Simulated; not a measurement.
# Tl2F: what a guessed cell relaxes into, part 3 of 3

Aim: relax a trial structure of Tl2F and see where it ends.

DFT PBE, scalar-relativistic, plane waves, PAW. Earlier steps stand in the parts before.

**5. Second relaxation, mesh chosen anew**

Contents of input.yaml:

```yaml
crystal:
  lattice:
    - [3.534164329, 0.0, 0.0]
    - [-1.7670821645, 3.0606760901, 0.0]
    - [0.0, 0.0, 8.1721670569]
  atoms:
    - { symbol: Tl, position: [0.0, 0.0, 0.2802008817] }
    - { symbol: Tl, position: [0.0, 0.0, 0.7197991183] }
    - { symbol: F, position: [0.0, 0.0, 0.0] }
basis:
  ecutwfc: 420
kpoints:
  mp_grid: { grid: [18, 18, 6] }
hamiltonian:
  xc: pbe
scf:
  occupations: { method: gaussian, width: 0.1 }
output:
  forces: true
  stress: true
  eigenvalues: true
  write_density: true
  write_potential: true
  elf: true
  volumetric_format: npy
relax:
  adjacent_minimum: "off"
  f_tol: 0.01
  max_steps: 80
  cell: { stress_tol: 0.05 }
```

Started as:

```console
dft run input.yaml --threads 1 --pin off --max-ram 2560MiB --backend cpu --events-out ev --progress --plain --runs-dir out
```

The program printed:

```text
Warning: RAYON_NUM_THREADS=1 ignored (pool sized by the plan → 1); use --threads N
Engine: dft, aarch64-unknown-linux-gnu
Pseudopotentials: kind: paw
Pseudopotential: Tl, paw, valence charge 13, recommended cutoff 420 eV (normal), Tl.paw
Pseudopotential: F, paw, valence charge 7, recommended cutoff 420 eV (normal), F.paw
Functional definition: PBE
  parameter kappa = 0.804
  parameter beta = 0.06672455060314922
  exchange = pbe_x(kappa = kappa, mu = beta*pi^2/3)
  correlation = pbe_c(beta = beta)
Crystal: 3 atoms, lattice volume = 88.398 Å³
Basis set: ecut = 420 eV, 1725 PW (Γ), exchange–correlation on 48×48×120 points (8 copies of the dense FFT grid, shifted against one another)
Bands: 21, of which v1, the nominal top of the filled ones, is band 17 counted from 1 (16 counted from 0)
Symmetry: 24 space group operations
Space group: P6/mmm (ITA 191), of the structure as read, at distance tolerance 4.5e-5 Å
k-points: 148 of 1944
Non-local potential: Tl, projectors of the file, l = 0: 2, l = 1: 2, l = 2: 2, l = 3: 1
Non-local potential: F, projectors of the file, l = 0: 2, l = 1: 2, l = 2: 1
PAW form: soft (Blöchl's): semilocal exchange-correlation on the pseudo side does not see the compensation charge
PAW one-centre angular grid: Tl, 590 points (default); XC on 64 Gauss nodes
PAW one-centre angular grid: F, 110 points (default); XC on 64 Gauss nodes
Initial density: superposition of atomic densities (neutral atoms: chi_scale 0, normalization atom), corrected by the library's trained network
Initial wavefunctions: pseudopotential atomic-orbital guess
Functional: x = pbe(κ = 0.804, μ = 0.2195149727645171), c = pbe(β = 0.06672455060314922)
SCF iter   1: F=—  HF=-23696.665023 eV  |F-HF|=—  |Δ(HF+E_count)|=         —  Δρ=3.82e-3  dr2=2.66e-2  ethr=1.77e-3  ⟨swp⟩=6.1  Hψ=13912  notcnv=0
preconditioner: auto → LDOS  [metal: Δε(μ)=0.020 eV  Ē_g=13.183 eV  σ=0.100 eV  W_gap=0.11  n_scr=24 (ndim 8)  ℏωp=22.7 eV  f_vac=0.083  D(μ)=1.13/eV (n_scr^D=2)  β→1.0]
SCF iter   2: F=—  HF=-23696.667151 eV  |F-HF|=—  |Δ(HF+E_count)|=   2.13e-3  Δρ=3.91e-3  dr2=2.21e-2  ethr=8.05e-5  ⟨swp⟩=2.2  Hψ=7128  notcnv=0  defer=23
SCF iter   3: F=—  HF=-23696.662474 eV  |F-HF|=—  |Δ(HF+E_count)|=   4.68e-3  Δρ=4.30e-4  dr2=1.84e-4  ethr=6.69e-5  ⟨swp⟩=2.1  Hψ=5055  notcnv=0  defer=23
SCF iter   4: F=—  HF=-23696.662545 eV  |F-HF|=—  |Δ(HF+E_count)|=   7.12e-5  Δρ=1.11e-4  dr2=2.03e-5  ethr=5.58e-7  ⟨swp⟩=2.2  Hψ=5072  notcnv=0  defer=23
SCF iter   5: F=—  HF=-23696.662586 eV  |F-HF|=—  |Δ(HF+E_count)|=   4.14e-5  Δρ=7.30e-5  dr2=3.34e-6  ethr=6.16e-8  ⟨swp⟩=2.5  Hψ=5445  notcnv=0  defer=23
SCF iter   6: F=—  HF=-23696.662586 eV  |F-HF|=—  |Δ(HF+E_count)|=   6.44e-7  Δρ=1.71e-5  dr2=1.63e-7  ethr=1.01e-8  ⟨swp⟩=2.0  Hψ=5486  notcnv=0  defer=23
SCF iter   7: F=-23696.662586 eV  HF=-23696.662586 eV  |F-HF|=4.26e-10  |Δ(HF+E_count)|=   1.58e-7  Δρ=4.62e-6  dr2=1.63e-8  ethr=3.03e-10  ⟨swp⟩=10.4  Hψ=20856  notcnv=0
SCF 1 converged in 7 iterations: F = -23696.662586 eV  dr2 = 1.63e-8
relax step   1: F+E_penalty+E_count = -23696.66258586 eV  Δ(F+E_penalty+E_count) = +0.000e0 eV  max|allowed force component| = 4.688e-2 eV/Å  Δτ_max = 0.0000 Å  P = +0.077 GPa  Ω = 88.398 Å³  (7 SCF iters, dr2 threshold 1.00e-7 eV, accepted)
Crystal: 3 atoms, lattice volume = 88.089 Å³
Basis set: ecut = 420 eV, 1713 PW (Γ), exchange–correlation on 48×48×120 points (8 copies of the dense FFT grid, shifted against one another)
Initial density: handed on by an earlier stage of this run
Initial wavefunctions: those handed on with the density
iter 1 solved again at ethr=1.65e-4 eV; its pass at ethr=3.10e-3 eV (dr2=5.46e-2 eV) is discarded
SCF iter   1: F=—  HF=-23696.680189 eV  |F-HF|=—  |Δ(HF+E_count)|=         —  Δρ=4.08e-3  dr2=5.52e-2  ethr=1.65e-4  ⟨swp⟩=1.0  Hψ=18380  notcnv=0
preconditioner: auto → LDOS  [metal: Δε(μ)=0.019 eV  Ē_g=13.157 eV  σ=0.100 eV  W_gap=0.11  n_scr=22 (ndim 8)  ℏωp=22.7 eV  f_vac=0.080  D(μ)=0.94/eV (n_scr^D=2)  β→1.0]
SCF iter   2: F=—  HF=-23696.682476 eV  |F-HF|=—  |Δ(HF+E_count)|=   2.29e-3  Δρ=5.54e-3  dr2=6.52e-2  ethr=1.65e-4  ⟨swp⟩=2.1  Hψ=6091  notcnv=0
SCF iter   3: F=—  HF=-23696.667786 eV  |F-HF|=—  |Δ(HF+E_count)|=   1.47e-2  Δρ=1.09e-3  dr2=1.76e-3  ethr=1.65e-4  ⟨swp⟩=2.0  Hψ=5367  notcnv=0
SCF iter   4: F=—  HF=-23696.667509 eV  |F-HF|=—  |Δ(HF+E_count)|=   2.77e-4  Δρ=2.19e-4  dr2=3.59e-5  ethr=5.32e-6  ⟨swp⟩=2.0  Hψ=5486  notcnv=0
SCF iter   5: F=—  HF=-23696.667427 eV  |F-HF|=—  |Δ(HF+E_count)|=   8.20e-5  Δρ=1.90e-4  dr2=2.13e-5  ethr=1.09e-7  ⟨swp⟩=2.0  Hψ=5497  notcnv=0
SCF iter   6: F=-23696.667423 eV  HF=-23696.667423 eV  |F-HF|=1.70e-7  |Δ(HF+E_count)|=   4.05e-6  Δρ=1.42e-5  dr2=1.37e-7  ethr=4.99e-10  ⟨swp⟩=8.8  Hψ=22612  notcnv=0
SCF 2 converged in 6 iterations: F = -23696.667423 eV  dr2 = 1.37e-7
relax step   2: F+E_penalty+E_count = -23696.66742321 eV  Δ(F+E_penalty+E_count) = -4.837e-3 eV  max|allowed force component| = 3.269e-2 eV/Å  Δτ_max = 0.0459 Å  P = +0.052 GPa  Ω = 88.089 Å³  energy of the carried Pulay correction = +3.217e-4 eV  (6 SCF iters, dr2 threshold 1.65e-7 eV, accepted)
Crystal: 3 atoms, lattice volume = 89.021 Å³
iter 1 solved again at ethr=2.44e-5 eV; its pass at ethr=3.10e-3 eV (dr2=8.06e-3 eV) is discarded
SCF iter   1: F=—  HF=-23696.668687 eV  |F-HF|=—  |Δ(HF+E_count)|=         —  Δρ=1.95e-3  dr2=8.35e-3  ethr=2.44e-5  ⟨swp⟩=1.8  Hψ=16342  notcnv=0
preconditioner: auto → LDOS  [metal: Δε(μ)=0.029 eV  Ē_g=13.184 eV  σ=0.100 eV  W_gap=0.16  n_scr=22 (ndim 8)  ℏωp=22.6 eV  f_vac=0.081  D(μ)=0.98/eV (n_scr^D=2)  β→1.0]
SCF iter   2: F=—  HF=-23696.669340 eV  |F-HF|=—  |Δ(HF+E_count)|=   6.53e-4  Δρ=3.26e-3  dr2=1.17e-2  ethr=2.44e-5  ⟨swp⟩=2.3  Hψ=5866  notcnv=0
SCF iter   3: F=—  HF=-23696.667101 eV  |F-HF|=—  |Δ(HF+E_count)|=   2.24e-3  Δρ=9.06e-4  dr2=8.57e-4  ethr=2.44e-5  ⟨swp⟩=2.9  Hψ=6243  notcnv=0
SCF iter   4: F=—  HF=-23696.666941 eV  |F-HF|=—  |Δ(HF+E_count)|=   1.60e-4  Δρ=1.54e-4  dr2=2.11e-5  ethr=2.60e-6  ⟨swp⟩=2.1  Hψ=5450  notcnv=0
SCF iter   5: F=—  HF=-23696.666860 eV  |F-HF|=—  |Δ(HF+E_count)|=   8.13e-5  Δρ=2.66e-5  dr2=5.77e-7  ethr=6.39e-8  ⟨swp⟩=2.0  Hψ=5523  notcnv=0
SCF iter   6: F=-23696.666861 eV  HF=-23696.666861 eV  |F-HF|=1.90e-8  |Δ(HF+E_count)|=   5.74e-7  Δρ=5.87e-6  dr2=2.36e-8  ethr=2.02e-10  ⟨swp⟩=10.0  Hψ=21792  notcnv=0
SCF 3 converged in 6 iterations: F = -23696.666861 eV  dr2 = 2.36e-8
relax step   3: F+E_penalty+E_count = -23696.66686060 eV  Δ(F+E_penalty+E_count) = +5.626e-4 eV  max|allowed force component| = 3.768e-3 eV/Å  Δτ_max = 0.0057 Å  P = -0.028 GPa  Ω = 89.021 Å³  energy of the carried Pulay correction = -6.471e-4 eV  (6 SCF iters, dr2 threshold 6.68e-8 eV, accepted)
Basis set: ecut = 420 eV, 1713 PW (Γ), exchange–correlation on 48×48×108 points (8 copies of the dense FFT grid, shifted against one another)
Initial wavefunctions: pseudopotential atomic-orbital guess (no wavefunctions were taken with the density)
iter 1 solved again at ethr=9.91e-8 eV; its pass at ethr=3.10e-3 eV (dr2=3.27e-5 eV) is discarded
SCF iter   1: F=—  HF=-23696.668367 eV  |F-HF|=—  |Δ(HF+E_count)|=         —  Δρ=1.07e-4  dr2=1.54e-6  ethr=9.91e-8  ⟨swp⟩=3.0  Hψ=22997  notcnv=0
preconditioner: auto → LDOS  [metal: Δε(μ)=0.014 eV  Ē_g=13.160 eV  σ=0.100 eV  W_gap=0.08  n_scr=22 (ndim 8)  ℏωp=22.6 eV  f_vac=0.081  D(μ)=0.98/eV (n_scr^D=2)  β→1.0]
SCF iter   2: F=—  HF=-23696.668177 eV  |F-HF|=—  |Δ(HF+E_count)|=   1.89e-4  Δρ=6.66e-5  dr2=2.38e-6  ethr=4.65e-9  ⟨swp⟩=2.0  Hψ=5563  notcnv=0
SCF iter   3: F=—  HF=-23696.668177 eV  |F-HF|=—  |Δ(HF+E_count)|=   4.76e-7  Δρ=2.33e-5  dr2=3.19e-7  ethr=4.65e-9  ⟨swp⟩=2.0  Hψ=5524  notcnv=0
SCF iter   4: F=—  HF=-23696.668177 eV  |F-HF|=—  |Δ(HF+E_count)|=   6.11e-8  Δρ=4.16e-6  dr2=1.04e-8  ethr=9.67e-10  ⟨swp⟩=2.0  Hψ=5475  notcnv=0
SCF iter   5: F=—  HF=-23696.668177 eV  |F-HF|=—  |Δ(HF+E_count)|=   1.51e-9  Δρ=6.42e-7  dr2=4.39e-10  ethr=3.14e-11  ⟨swp⟩=2.0  Hψ=5477  notcnv=0
SCF iter   6: F=-23696.668177 eV  HF=-23696.668177 eV  |F-HF|=0.00e0  |Δ(HF+E_count)|=  1.06e-10  Δρ=1.07e-7  dr2=7.57e-12  ethr=1.00e-12  ⟨swp⟩=4.1  Hψ=16322  notcnv=0
SCF 4 converged in 6 iterations: F = -23696.668177 eV  dr2 = 7.57e-12
relax step   4: F+E_penalty+E_count = -23696.66817688 eV  Δ(F+E_penalty+E_count) = -1.316e-3 eV  max|allowed force component| = 4.064e-3 eV/Å  Δτ_max = 0.0000 Å  P = -0.004 GPa  Ω = 89.021 Å³  stress off target by 5.99e-2 GPa  SCF on the basis re-selected at this cell (its energy is not comparable with the rows above)  (6 SCF iters)
basis re-selected at this cell: Δ(F+E_penalty+E_count) = -1.316e-3 eV, ΔP = +0.024 GPa vs the last step (what re-selecting the basis moved, of the pressure what is left beyond the Pulay correction that the steps carried, after the strain that the cell walked since its last selection, with what the two solves' SCF thresholds leave and, on support functions, any second-order correction that the steps lacked; it is no measure of the basis error at this ecutwfc). The dense FFT grid was sized anew with the basis: this SCF ran on 24×24×54 points, the steps before it on 24×24×60, so part of this shift can come from that change (see relax.cell in the input reference). This SCF's stress stands 5.99e-2 GPa from its target on what of the cell is left free (relax.cell.stress_tol is 5.00e-2 GPa) and its largest allowed force component is 4.06e-3 eV/Å (relax.f_tol is 1.00e-2 eV/Å): not within both, so this SCF does not close the relaxation
Crystal: 3 atoms, lattice volume = 89.068 Å³
iter 1 solved again at ethr=1.43e-6 eV; its pass at ethr=3.10e-3 eV (dr2=4.72e-4 eV) is discarded
SCF iter   1: F=—  HF=-23696.668476 eV  |F-HF|=—  |Δ(HF+E_count)|=         —  Δρ=4.39e-4  dr2=5.57e-4  ethr=1.43e-6  ⟨swp⟩=2.1  Hψ=16558  notcnv=0
preconditioner: auto → LDOS  [metal: Δε(μ)=0.016 eV  Ē_g=13.155 eV  σ=0.100 eV  W_gap=0.09  n_scr=22 (ndim 8)  ℏωp=22.6 eV  f_vac=0.083  D(μ)=0.96/eV (n_scr^D=2)  β→1.0]
SCF iter   2: F=—  HF=-23696.668491 eV  |F-HF|=—  |Δ(HF+E_count)|=   1.49e-5  Δρ=5.63e-4  dr2=6.30e-4  ethr=1.43e-6  ⟨swp⟩=2.0  Hψ=5431  notcnv=0
SCF iter   3: F=—  HF=-23696.668338 eV  |F-HF|=—  |Δ(HF+E_count)|=   1.54e-4  Δρ=8.68e-5  dr2=9.74e-6  ethr=1.43e-6  ⟨swp⟩=2.0  Hψ=5178  notcnv=0
SCF iter   4: F=—  HF=-23696.668139 eV  |F-HF|=—  |Δ(HF+E_count)|=   1.99e-4  Δρ=2.64e-5  dr2=5.52e-7  ethr=2.95e-8  ⟨swp⟩=2.0  Hψ=5486  notcnv=0
SCF iter   5: F=—  HF=-23696.668141 eV  |F-HF|=—  |Δ(HF+E_count)|=   2.37e-6  Δρ=3.11e-5  dr2=5.51e-7  ethr=1.67e-9  ⟨swp⟩=2.0  Hψ=5557  notcnv=0
SCF iter   6: F=-23696.668141 eV  HF=-23696.668141 eV  |F-HF|=3.49e-10  |Δ(HF+E_count)|=   1.26e-7  Δρ=1.50e-6  dr2=1.48e-9  ethr=2.72e-11  ⟨swp⟩=6.0  Hψ=19798  notcnv=0
SCF 5 converged in 6 iterations: F = -23696.668141 eV  dr2 = 1.48e-9
relax step   5: F+E_penalty+E_count = -23696.66814108 eV  Δ(F+E_penalty+E_count) = +3.580e-5 eV  max|allowed force component| = 1.738e-3 eV/Å  Δτ_max = 0.0053 Å  P = +0.004 GPa  Ω = 89.068 Å³  energy of the carried Pulay correction = -9.261e-5 eV  (6 SCF iters, dr2 threshold 8.97e-9 eV, accepted)
iter 1 solved again at ethr=8.81e-8 eV; its pass at ethr=3.10e-3 eV (dr2=2.91e-5 eV) is discarded
SCF iter   1: F=—  HF=-23696.668428 eV  |F-HF|=—  |Δ(HF+E_count)|=         —  Δρ=1.75e-5  dr2=6.43e-8  ethr=8.81e-8  ⟨swp⟩=3.0  Hψ=23156  notcnv=0
preconditioner: auto → LDOS  [metal: Δε(μ)=0.015 eV  Ē_g=13.157 eV  σ=0.100 eV  W_gap=0.08  n_scr=22 (ndim 8)  ℏωp=22.6 eV  f_vac=0.083  D(μ)=0.96/eV (n_scr^D=2)  β→1.0]
SCF iter   2: F=—  HF=-23696.668236 eV  |F-HF|=—  |Δ(HF+E_count)|=   1.92e-4  Δρ=1.85e-5  dr2=1.81e-7  ethr=1.95e-10  ⟨swp⟩=3.0  Hψ=6125  notcnv=0
SCF iter   3: F=—  HF=-23696.668236 eV  |F-HF|=—  |Δ(HF+E_count)|=   1.89e-8  Δρ=4.93e-6  dr2=4.65e-9  ethr=1.95e-10  ⟨swp⟩=2.0  Hψ=5527  notcnv=0
SCF iter   4: F=—  HF=-23696.668236 eV  |F-HF|=—  |Δ(HF+E_count)|=   9.61e-9  Δρ=2.68e-6  dr2=2.65e-9  ethr=1.41e-11  ⟨swp⟩=2.0  Hψ=5478  notcnv=0
SCF iter   5: F=—  HF=-23696.668236 eV  |F-HF|=—  |Δ(HF+E_count)|=   2.07e-9  Δρ=5.28e-7  dr2=9.31e-11  ethr=8.04e-12  ⟨swp⟩=2.0  Hψ=5522  notcnv=0
SCF iter   6: F=-23696.668236 eV  HF=-23696.668236 eV  |F-HF|=7.28e-12  |Δ(HF+E_count)|=  9.09e-11  Δρ=1.72e-7  dr2=9.34e-12  ethr=1.00e-12  ⟨swp⟩=5.2  Hψ=13413  notcnv=0
SCF 6 converged in 6 iterations: F = -23696.668236 eV  dr2 = 9.34e-12
relax step   6: F+E_penalty+E_count = -23696.66823633 eV  Δ(F+E_penalty+E_count) = -9.525e-5 eV  max|allowed force component| = 1.706e-3 eV/Å  Δτ_max = 0.0000 Å  P = +0.005 GPa  Ω = 89.068 Å³  stress off target by 1.25e-2 GPa  SCF on the basis re-selected at this cell (its energy is not comparable with the rows above)  (6 SCF iters)
basis re-selected at this cell: Δ(F+E_penalty+E_count) = -9.525e-5 eV, ΔP = +0.001 GPa vs the last step (what re-selecting the basis moved, of the pressure what is left beyond the Pulay correction that the steps carried, after the strain that the cell walked since its last selection, with what the two solves' SCF thresholds leave and, on support functions, any second-order correction that the steps lacked; it is no measure of the basis error at this ecutwfc). This SCF's stress stands 1.25e-2 GPa from its target on what of the cell is left free (relax.cell.stress_tol is 5.00e-2 GPa) and its largest allowed force component is 1.71e-3 eV/Å (relax.f_tol is 1.00e-2 eV/Å): within both
SCF converged after 6 iterations
Free energy (F): -23696.668236 eV
Harris-Foulkes:  -23696.668236 eV  (|F-HF|=7.28e-12)
Internal energy: -23696.663436 eV  (E = F + TS)
E sigma→0 (E₀):  -23696.665836 eV
Entropy (-TS):   -0.004800 eV (-1.600 meV/atom)
Fermi energy:    5.976344 eV
--- Per-component energies (eV) ---
  E_band       = -121.990208
  E_kinetic    = 871.353229
  E_local      = -2844.224787  (includes V_loc(G=0)·N_el)
  E_nonlocal   = 708.485376
  E_hartree    = 1068.824693
  E_xc         = -539.898627
  E_vxc        = -384.406693  (∫ρ·V_xc dr)
  E_paw        = -20528.403564  (= ΣΔE_a)
  E_vpaw       = -610.848772  (= ΣTr[D̂ρ^β])
  E_aug_tail   = 0.002120  (compensation charges beyond the density's cutoff)
  E_ewald      = -2432.801877
  E_smearing   = -0.004800  (= −TS)
  E_closure    = 0.000000  (closes the sum)
  Σ components = -23696.668236   (vs F -23696.668236, Δ=0.00e0)
--- Forces (eV/Å), atoms counted from 1 ---
  atom   1  Tl     0.00000000     0.00000000    -0.00170629
  atom   2  Tl     0.00000000    -0.00000000     0.00170629
  atom   3  F     -0.00000000     0.00000000     0.00000000
  max |Σ_I F_I| component: 2.10e-30 eV/Å
--- Stress (GPa, compression-positive) ---
        0.001456      -0.000000       0.000000
       -0.000000       0.001456       0.000000
        0.000000       0.000000       0.012457
  P = ⅓ Tr σ = 0.0051 GPa (0.051 kbar)
--- Band table (eV; the first three rows and the last of 148) ---
  k-point 0: bands = ["-16.5711", "-5.6415", "-5.5729", "-5.5716", "-5.5716", "-5.5589", "-5.5589", "-5.3380", "-5.3380", "-5.2417", "-5.2417", "-1.9862", "-1.8965", "2.6200", "2.6200", "2.7542", "5.8491", "11.0922", "13.5060", "14.2164", "14.2164"]
  k-point 1: bands = ["-16.5710", "-5.7145", "-5.5715", "-5.5715", "-5.5591", "-5.5591", "-5.5049", "-5.3340", "-5.3340", "-5.2459", "-5.2459", "-2.2949", "-1.4626", "2.4115", "2.6207", "2.6207", "6.2435", "10.5789", "14.0864", "14.1621", "14.1621"]
  k-point 2: bands = ["-16.5707", "-5.7895", "-5.5712", "-5.5712", "-5.5593", "-5.5593", "-5.4399", "-5.3246", "-5.3246", "-5.2556", "-5.2556", "-2.5032", "-0.9426", "1.7686", "2.6226", "2.6226", "7.0641", "9.6560", "14.0700", "14.0700", "15.1921"]
  k-point 147: bands = ["-16.5110", "-5.6341", "-5.4724", "-5.4724", "-5.4349", "-5.4349", "-5.4302", "-5.4302", "-5.3853", "-5.3853", "-5.0386", "-0.0086", "2.1356", "2.1356", "2.6660", "2.7921", "6.0662", "6.0662", "7.3143", "7.3143", "11.2324"]
--- Relaxed structure (4 steps of the walk, 4 accepted, 2 SCFs on fresh bases) ---
  F+E_penalty+E_count = -23696.66823633 eV   max|allowed force component| = 1.706e-3 eV/Å   (the final SCF, on the basis selected at the relaxed cell)
  cell:  # Å, volume = 89.0680 Å³
    - [3.579515583001915, 0.0, 0.0]
    - [-1.7897577915009575, 3.099951428121923, 0.0]
    - [0.0, 0.0, 8.026801113827606]
  atoms:
    - { symbol: Tl, position: [3.2432039352031233e-38, 6.486407870681595e-38, 0.28575933526152286] }
    - { symbol: Tl, position: [-2.645771631672068e-38, -5.291543263068788e-38, 0.7142406647384774] }
    - { symbol: F, position: [-5.974323035310553e-39, -1.1948646076128057e-38, 0.0] }
```

It took 2.8 min on 1 thread of Arm Neoverse N1, shared host; peak memory 0.53 GiB.

The steps of the relaxation:

| step | E - E(step 1) (eV/cell) | largest force component (eV/Å) | pressure (GPa) | volume (Å³) |
| --- | --- | --- | --- | --- |
| 1 | 0.0000 | 0.0469 | 0.08 | 88.40 |
| 2 | -0.0048 | 0.0327 | 0.05 | 88.09 |
| 3 | -0.0043 | 0.0038 | -0.03 | 89.02 |
| 4 | -0.0056 | 0.0041 | 0.00 | 89.02 |
| 5 | -0.0056 | 0.0017 | 0.00 | 89.07 |
| 6 | -0.0057 | 0.0017 | 0.01 | 89.07 |

Step 1 is the start. Steps 4, 6 each repeat the geometry before them on a plane-wave basis chosen anew, so the energy can jump there without any move.

|  | before | after | change |
| --- | --- | --- | --- |
| a (Å) | 3.534 | 3.580 | +1.3 % |
| b (Å) | 3.534 | 3.580 | +1.3 % |
| c (Å) | 8.172 | 8.027 | -1.8 % |
| volume (Å³/atom) | 29.47 | 29.69 | +0.8 % |
| shortest distance (Å) | 2.290 | 2.294 | +0.2 % |
| space group (0.01 Å) | P6/mmm | P6/mmm | same |

Forces and stress were held to the start's 24 operations: a distortion of lower symmetry was not tested.

Density in a lattice plane of the grid's cell (edges 3.58 and 8.03 Å, at 0.000 of the third edge), which holds Tl and F.

Ten even steps from '0' (0.01 e/Å³) to '9' (14.01 e/Å³):
```
4200000002
0000000000
0000000000
1100000001
4310000013
6310000013
2100000001
0000000000
0000000000
0000000000
0000000000
0000000000
2100000001
6310000013
4310000013
1100000001
0000000000
0000000000
4200000002
9500000005
```
Columns run along the first of these edges and rows up along the second, over one cell in 10 and 20 even steps from the bottom left corner. Atoms in the plane (fractional): Tl at (0.00, 0.29), Tl at (1.00, 0.71), F at (1.00, 0.00).

ELF in the same plane.

Ten even steps from '0' (0.00) to '9' (0.79):
```
9984000489
6531000135
2211000112
3443212344
0144313441
0044313440
1354313453
5544212445
4432101234
1110000011
4432101234
5544212445
1354313453
0044313440
0144313441
3443212344
2211000112
6531000135
9984000489
5996101699
```
Columns run along the first of these edges and rows up along the second, over one cell in 10 and 20 even steps from the bottom left corner. Atoms in the plane (fractional): Tl at (0.00, 0.29), Tl at (1.00, 0.71), F at (1.00, 0.00).

Both are smooth fields of the valence electrons: close to the nuclei they are not physical.

Outside the cores ELF peaks at 0.82 in the shell around F, 0.6 Å from F.

**6. A further run, with the input changed**

Contents of input.yaml:

```yaml
crystal:
  lattice:
    - [3.579515583, 0.0, 0.0]
    - [-1.7897577915, 3.0999514281, 0.0]
    - [0.0, 0.0, 8.0268011138]
  atoms:
    - { symbol: Tl, position: [0.0, 0.0, 0.2857593353] }
    - { symbol: Tl, position: [0.0, 0.0, 0.7142406647] }
    - { symbol: F, position: [0.0, 0.0, 0.0] }
basis:
  ecutwfc: 420
kpoints:
  mp_grid: { grid: [18, 18, 6] }
hamiltonian:
  xc: pbe
scf:
  occupations: { method: gaussian, width: 0.1 }
  convergence: { dr2_threshold: 1.0e-14 }
  max_iter: 50
output:
  forces: true
  eigenvalues: true
  stress: true
```

Started as:

```console
dft run input.yaml --threads 1 --pin off --max-ram 2560MiB --backend cpu --events-out ev --progress --plain --runs-dir out
```

The program printed, cut to the lines that bear on the results:

```text
Warning: RAYON_NUM_THREADS=1 ignored (pool sized by the plan → 1); use --threads N
[...]
[... 4 set-up lines as earlier in the session ...]
[...]
Crystal: 3 atoms, lattice volume = 89.068 Å³
[...]
--- Stress (GPa, compression-positive) ---
        0.001457       0.000000       0.000000
        0.000000       0.001457       0.000000
        0.000000       0.000000       0.012461
  P = ⅓ Tr σ = 0.0051 GPa (0.051 kbar)
--- Band table (eV; the first three rows and the last of 148) ---
  k-point 0: bands = ["-16.5711", "-5.6415", "-5.5729", "-5.5716", "-5.5716", "-5.5589", "-5.5589", "-5.3380", "-5.3380", "-5.2417", "-5.2417", "-1.9862", "-1.8965", "2.6200", "2.6200", "2.7542", "5.8491", "11.0922", "13.5060", "14.2164", "14.2164"]
[...]
```

It took 34 s on 1 thread of Arm Neoverse N1, shared host; peak memory 0.48 GiB.

**7. Can this result be trusted?**

The run converged and reported no error. Convergence says nothing about whether the input makes sense.

In the input, scf.convergence.dr2_threshold is 1.0e-14. What could go wrong: threshold needlessly tight. Here it did no harm, as the sound run's energy shows (within 1 meV an atom).

To undo it: delete scf.convergence.dr2_threshold (the default then holds).

```csv
run,ending,energy change,pressure (GPa),gap (eV),force (eV/Å),cycles,time
step 5,converged,0,0.0,0.00,0.00,-,2.8 min
altered,converged,0.0 meV/atom,0.0,0.00,0.00,13,34 s
```

With the changed convergence setting the energy agrees within 0.5 meV/atom.

**8. What came out**

This closing draws on all 3 parts. Changes of volume or cell count from the first structure of part 1.

| quantity | value |
| --- | --- |
| symmetry at the end (tolerance 0.05 Å) | space group P6/mmm (No. 191) |
| conventional cell | a = 3.580 Å, b = 3.580 Å, c = 8.027 Å, α = 90.00°, β = 90.00°, γ = 120.00° |
| volume | 29.69 Å³/atom |
| energy over the elements (uncorrected; H, N, O, F and Cl as molecules) | -0.92 eV/atom |
| gap on the mesh | none (metal) |

The space group P6/mmm (No. 191) is kept, and the volume per atom grows by 18.2 % from the first guess. A negative formation energy is needed for stability but isn't enough; other structures and compounds were not set against it here. No finished test with a distortion of lower symmetry is shown, so the end may be a saddle point. The runs treat Tl without spin-orbit coupling. Spin polarisation is off in the runs that give these values; a magnetic solution could lie lower.
